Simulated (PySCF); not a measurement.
# One shape, several levels: C2H4BrF (SMILES CC(F)Br)

Aim: a comparison of 6 runs (HF/STO-3G, HF/3-21G, TPSSh/3-21G, B3LYP/6-31G*, PBE0/def2-SVP, MP2/def2-SVP) of C2H4BrF. 

The results are computed with PySCF 2.14.0.

1 further run of the same task is left out (set aside as unsound or not needed).

## 1. The structure to begin with

The species is C2H4BrF (8 atoms), meant as a singlet with charge 0. As SMILES, `CC(F)Br`. Geometry: relaxed at PBE0-D4/def2-TZVP.

Bond lengths: C1–C2 1.498 Å, C2–F3 1.360 Å, C2–Br4 1.955 Å, C1–H5 1.090 Å, C1–H6 1.093 Å, C1–H7 1.090 Å, C2–H8 1.090 Å. Some angles: C1–C2–F3 110.4°, C1–C2–Br4 111.1°, F3–C2–Br4 108.4°, C1–C2–H8 113.8°, F3–C2–H8 108.2°, Br4–C2–H8 104.7°, C2–C1–H5 110.3°, C2–C1–H6 108.9°, C2–C1–H7 110.4°, H5–C1–H6 109.0°.

## 2. Energy and forces at HF/STO-3G (run 1)

The input, input.py:

```python
import pyscf.grad
from pyscf import gto, scf

molecule = gto.M(
    atom='''
C    0.098900   0.803100   0.052200
C   -0.106000  -0.679500   0.104600
F    0.941100  -1.282000   0.728500
Br  -0.268000  -1.430300  -1.693200
H   -0.749600   1.285600  -0.432300
H    0.190700   1.183600   1.072800
H    1.007900   1.041000  -0.500600
H   -1.022900  -0.978600   0.612000
''',
    spin=0,
    verbose=4,
    max_memory=1860,
    charge=0,
    basis='sto-3g',
)

mf = scf.RHF(molecule)
mf.conv_tol = 1e-10
mf.kernel()
if not mf.converged:
    mf = mf.newton().run(mf.mo_coeff, mf.mo_occ)

e_final = mf.e_tot
print('E(%s) = %.9f' % ('HF', e_final))
grad = mf.Gradients().kernel()
dip = mf.dip_moment()
pop, q = mf.mulliken_pop()
```

Started as:

```sh
$ OMP_NUM_THREADS=1 python input.py
```

Output:

```text
PySCF version 2.14.0

[... 62 lines left out ...]
converged SCF energy = -2719.84398393733
[... 12 lines left out ...]
Dipole moment(X, Y, Z, Debye): -0.64211,  1.44237,  1.15573
[... 7 lines left out ...]
pop of  1 C 2s            1.20887
pop of  1 C 2px           0.89683
pop of  1 C 2py           0.94871
pop of  1 C 2pz           0.87435
pop of  2 F 1s            1.99907
pop of  2 F 2s            1.94345
pop of  2 F 2px           1.56139
pop of  2 F 2py           1.83465
pop of  2 F 2pz           1.80117
pop of  3 Br 1s           2.00000
pop of  3 Br 2s           1.99984
pop of  3 Br 3s           1.99957
pop of  3 Br 4s           1.94966
pop of  3 Br 2px          1.99999
pop of  3 Br 2py          1.99996
pop of  3 Br 2pz          1.99980
pop of  3 Br 3px          1.99971
pop of  3 Br 3py          1.99793
pop of  3 Br 3pz          1.98902
pop of  3 Br 4px          1.98379
pop of  3 Br 4py          1.86600
pop of  3 Br 4pz          1.28573
pop of  3 Br 3dxy         1.99999
pop of  3 Br 3dyz         1.99961
pop of  3 Br 3dz^2        1.99939
pop of  3 Br 3dxz         1.99993
pop of  3 Br 3dx2-y2      1.99998
pop of  4 H 1s            0.91907
pop of  5 H 1s            0.92236
pop of  6 H 1s            0.91732
pop of  7 H 1s            0.91826
 ** Mulliken atomic charges  **
charge of    0C =     -0.19176
charge of    1C =      0.07839
charge of    2F =     -0.13973
charge of    3Br =     -0.06990
charge of    4H =      0.08093
charge of    5H =      0.07764
charge of    6H =      0.08268
charge of    7H =      0.08174
```

It took 2.3 s on 1 thread of Intel Xeon at 2.70GHz, shared host; peak memory 0.12 GiB.

## 3. Energy and forces at HF/3-21G (run 2)

The input, calc.py:

```python
from pyscf import gto

mol = gto.M(
    atom='''
C      0.186894     1.517639     0.098644
C     -0.200311    -1.284069     0.197665
F      1.778421    -2.422629     1.376665
Br    -0.506447    -2.702875    -3.199684
H     -1.416539     2.429432    -0.816929
H      0.360371     2.236680     2.027298
H      1.904655     1.967205    -0.945997
H     -1.933001    -1.849286     1.156512
''',
    max_memory=1860,
    unit='bohr',
    basis='3-21g',
    spin=0,
    verbose=4,
)

calc0 = mol.RHF()
calc0.conv_tol = 1e-10
calc0.kernel()
if not calc0.converged:
    calc0 = calc0.newton().run(calc0.mo_coeff, calc0.mo_occ)

e_final = calc0.e_tot
print('E = %.10f Eh' % e_final)
grad = calc0.nuc_grad_method().kernel()
calc0.analyze()
```

Started as:

```sh
$ OMP_NUM_THREADS=1 python calc.py
```

Output:

```text
PySCF version 2.14.0

[... 78 lines left out ...]
One-electron Energy =                -4319.715349839785631
[... 7 lines left out ...]
MO #3   energy= -57.967844934111   occ= 2
[... 5 lines left out ...]
MO #9   energy= -9.77241273636795  occ= 2
[... 5 lines left out ...]
MO #15  energy= -3.07906879173484  occ= 2
[... 5 lines left out ...]
MO #21  energy= -0.853876922235858 occ= 2
[... 5 lines left out ...]
MO #27  energy= -0.538333690593161 occ= 2
[... 5 lines left out ...]
MO #33  energy= 0.292510772267189  occ= 0
[... 5 lines left out ...]
MO #39  energy= 0.820125573228966  occ= 0
[... 5 lines left out ...]
MO #45  energy= 1.05681433864785   occ= 0
[... 5 lines left out ...]
MO #51  energy= 1.35918008173945   occ= 0
[... 5 lines left out ...]
MO #57  energy= 4.00811602390523   occ= 0
[... 29 lines left out ...]
pop of  3 Br 1s           2.00000
pop of  3 Br 2s           1.99992
pop of  3 Br 3s           1.99851
pop of  3 Br 4s           1.92570
pop of  3 Br 5s           0.00697
pop of  3 Br 2px          1.99998
pop of  3 Br 2py          1.99998
pop of  3 Br 2pz          1.99998
pop of  3 Br 3px          1.99986
pop of  3 Br 3py          1.99984
pop of  3 Br 3pz          1.99973
pop of  3 Br 4px          1.97528
pop of  3 Br 4py          1.87036
pop of  3 Br 4pz          1.31209
pop of  3 Br 5px          0.00132
pop of  3 Br 5py          0.00193
pop of  3 Br 5pz          0.00430
pop of  3 Br 3dxy         1.99993
pop of  3 Br 3dyz         1.99924
pop of  3 Br 3dz^2        1.99889
pop of  3 Br 3dxz         1.99967
pop of  3 Br 3dx2-y2      1.99994
pop of  4 H 1s            0.87979
pop of  4 H 2s            0.00992
pop of  5 H 1s            0.88027
pop of  5 H 2s            0.01026
pop of  6 H 1s            0.87366
pop of  6 H 2s            0.01089
pop of  7 H 1s            0.86569
pop of  7 H 2s            0.01386
 ** Mulliken atomic charges  **
charge of    0C =     -0.27654
charge of    1C =      0.21362
charge of    2F =     -0.29931
charge of    3Br =     -0.09342
charge of    4H =      0.11029
charge of    5H =      0.10947
charge of    6H =      0.11545
charge of    7H =      0.12045
Dipole moment(X, Y, Z, Debye): -1.34946,  2.02587,  0.85959
```

Wall time 3.6 s (1 thread of Intel Xeon at 2.70GHz, shared host); peak memory 0.13 GiB.

## 4. Energy and forces at TPSSh/3-21G (run 3)

The input, calc.py:

```python
import pyscf.grad
from pyscf import gto, dft

mol = gto.Mole()
mol.atom = '''
C    0.098900   0.803100   0.052200
C   -0.106000  -0.679500   0.104600
F    0.941100  -1.282000   0.728500
Br  -0.268000  -1.430300  -1.693200
H   -0.749600   1.285600  -0.432300
H    0.190700   1.183600   1.072800
H    1.007900   1.041000  -0.500600
H   -1.022900  -0.978600   0.612000
'''
mol.spin = 0
mol.basis = '3-21g'
mol.verbose = 4
mol.max_memory = 1860
mol.charge = 0
mol.build()

calc0 = dft.RKS(mol, xc='tpssh')
calc0.conv_tol = 1e-10
calc0.grids.level = 5
calc0.kernel()
if not calc0.converged:
    calc0 = calc0.newton().run(calc0.mo_coeff, calc0.mo_occ)

e_final = calc0.e_tot
print('Final energy', e_final)
grad = calc0.Gradients().kernel()
calc0.analyze()
```

Started as:

```sh
$ OMP_NUM_THREADS=1 python calc.py
```

Output:

```text
PySCF version 2.14.0

[... 90 lines left out ...]
One-electron Energy =                -4320.341430795960150
[... 7 lines left out ...]
MO #3   energy= -55.4230002519178  occ= 2
[... 5 lines left out ...]
MO #9   energy= -8.52778425986535  occ= 2
[... 5 lines left out ...]
MO #15  energy= -2.40972904278813  occ= 2
[... 5 lines left out ...]
MO #21  energy= -0.607810096956791 occ= 2
[... 5 lines left out ...]
MO #27  energy= -0.326890042374048 occ= 2
[... 5 lines left out ...]
MO #33  energy= 0.129675209958373  occ= 0
[... 5 lines left out ...]
MO #39  energy= 0.603163911713776  occ= 0
[... 5 lines left out ...]
MO #45  energy= 0.792133806908083  occ= 0
[... 5 lines left out ...]
MO #51  energy= 1.09501937935903   occ= 0
[... 5 lines left out ...]
MO #57  energy= 3.57245296282626   occ= 0
[... 29 lines left out ...]
pop of  3 Br 1s           2.00000
pop of  3 Br 2s           1.99987
pop of  3 Br 3s           1.99911
pop of  3 Br 4s           1.93685
pop of  3 Br 5s           0.00588
pop of  3 Br 2px          1.99998
pop of  3 Br 2py          1.99997
pop of  3 Br 2pz          1.99997
pop of  3 Br 3px          1.99961
pop of  3 Br 3py          1.99957
pop of  3 Br 3pz          1.99938
pop of  3 Br 4px          1.96830
pop of  3 Br 4py          1.86161
pop of  3 Br 4pz          1.31215
pop of  3 Br 5px          0.00140
pop of  3 Br 5py          0.00209
pop of  3 Br 5pz          0.00553
pop of  3 Br 3dxy         1.99991
pop of  3 Br 3dyz         1.99897
pop of  3 Br 3dz^2        1.99850
pop of  3 Br 3dxz         1.99955
pop of  3 Br 3dx2-y2      1.99992
pop of  4 H 1s            0.87256
pop of  4 H 2s            0.01138
pop of  5 H 1s            0.87456
pop of  5 H 2s            0.01174
pop of  6 H 1s            0.86912
pop of  6 H 2s            0.01237
pop of  7 H 1s            0.86654
pop of  7 H 2s            0.01438
 ** Mulliken atomic charges  **
charge of    0C =     -0.29641
charge of    1C =      0.14953
charge of    2F =     -0.23235
charge of    3Br =     -0.08813
charge of    4H =      0.11606
charge of    5H =      0.11370
charge of    6H =      0.11851
charge of    7H =      0.11908
Dipole moment(X, Y, Z, Debye): -0.97531,  1.75455,  1.00761
```

It took 29 s on 1 thread of Intel Xeon at 2.70GHz, shared host; peak memory 0.59 GiB.

Runs 4 to 5 aren't shown in full; the table further down has their settings and results.

## 5. Energy and gradient at MP2/def2-SVP (run 6)

The input, job.py:

```python
import pyscf.grad
from pyscf import gto, mp

mol = gto.M(
    atom='''
C    0.098900   0.803100   0.052200
C   -0.106000  -0.679500   0.104600
F    0.941100  -1.282000   0.728500
Br  -0.268000  -1.430300  -1.693200
H   -0.749600   1.285600  -0.432300
H    0.190700   1.183600   1.072800
H    1.007900   1.041000  -0.500600
H   -1.022900  -0.978600   0.612000
''',
    spin=0,
    basis='def2-svp',
    max_memory=1860,
    verbose=3,
)

myscf = mol.RHF()
myscf.conv_tol = 1e-10
myscf.kernel()
if not myscf.converged:
    myscf = myscf.newton().run(myscf.mo_coeff, myscf.mo_occ)

pt = mp.MP2(myscf, frozen=12).run()
etot = pt.e_tot
print('E = %.10f Eh' % etot)
grad = pt.Gradients().kernel()
myscf.analyze()
```

Started as:

```sh
$ OMP_NUM_THREADS=1 python job.py
```

Output:

```text
converged SCF energy = -2749.46066419046
[... 17 lines left out ...]
MO #6   energy= -26.2995617753626  occ= 2
[... 7 lines left out ...]
MO #14  energy= -3.18324349307045  occ= 2
[... 7 lines left out ...]
MO #22  energy= -0.745585803329386 occ= 2
[... 7 lines left out ...]
MO #30  energy= -0.410120386021787 occ= 2
[... 7 lines left out ...]
MO #38  energy= 0.497253359296288  occ= 0
[... 7 lines left out ...]
MO #46  energy= 0.796835808098492  occ= 0
[... 7 lines left out ...]
MO #54  energy= 0.913280485491102  occ= 0
[... 7 lines left out ...]
MO #62  energy= 1.59352401735429   occ= 0
[... 7 lines left out ...]
MO #70  energy= 2.09022813667829   occ= 0
[... 7 lines left out ...]
MO #78  energy= 2.72579794782291   occ= 0
[... 7 lines left out ...]
MO #86  energy= 3.4851865945577    occ= 0
[... 7 lines left out ...]
MO #94  energy= 4.25637029146363   occ= 0
[... 9 lines left out ...]
Dipole moment(X, Y, Z, Debye): -1.21551,  1.93048,  0.90269
```

Wall time 17 s (1 thread of Intel Xeon at 2.70GHz, shared host); peak memory 0.96 GiB.

## 6. All runs side by side

| run | level | integration grid | Cartesian functions | energy (Eh) | dipole moment (D) of the reference | HOMO energy (eV) | LUMO energy (eV) | wall time |
| --- | --- | --- | --- | --- | --- | --- | --- | --- |
| 1 | HF/STO-3G | – | no | -2719.843984 | 1.96 | -8.45 | 9.11 | 2.3 s |
| 2 | HF/3-21G | – | no | -2736.575930 | 2.58 | -10.93 | 4.38 | 3.6 s |
| 3 | TPSSh/3-21G | 5 | no | -2739.148558 | 2.25 | -7.08 | -0.08 | 29 s |
| 4 | B3LYP/6-31G* (Cartesian functions) | 5 | yes | -2752.341090 | 2.24 | -7.75 | -0.23 | 35 s |
| 5 | PBE0/def2-SVP | 5 | no | -2751.681157 | 2.17 | -8.02 | 0.16 | 41 s |
| 6 | MP2/def2-SVP | – | no | -2750.159997 | 2.45 | -11.16 | 4.10 | 17 s |

## 7. Summary of results

```
                                           quantity           value
                                run 6: total energy  -2750.16000 Eh
        run 6: dipole moment (Hartree–Fock density)          2.45 D
         run 6: HOMO energy (Hartree–Fock orbitals)       -11.16 eV
         run 6: LUMO energy (Hartree–Fock orbitals)         4.10 eV
       run 6: HOMO–LUMO gap (Hartree–Fock orbitals)        15.26 eV
run 6: correlation energy (12 core orbitals frozen)      -699.3 mEh
                    run 6: largest force on an atom      0.355 eV/Å
```

**Reading.** Over runs 1, 2, 3, 4, 5 the dipole moment (its size) runs from 1.96 D (HF/STO-3G) to 2.58 D (HF/3-21G). Over runs 1, 2, 3, 4, 5 the HOMO–LUMO gap runs from 6.99 eV (TPSSh/3-21G) to 17.56 eV (HF/STO-3G). The two ends differ in method and basis. Totals of different functionals can't be ranked against each other. In run 1 the basis is minimal, so the values are rough. All runs together took 2.1 min, the longest 41 s.
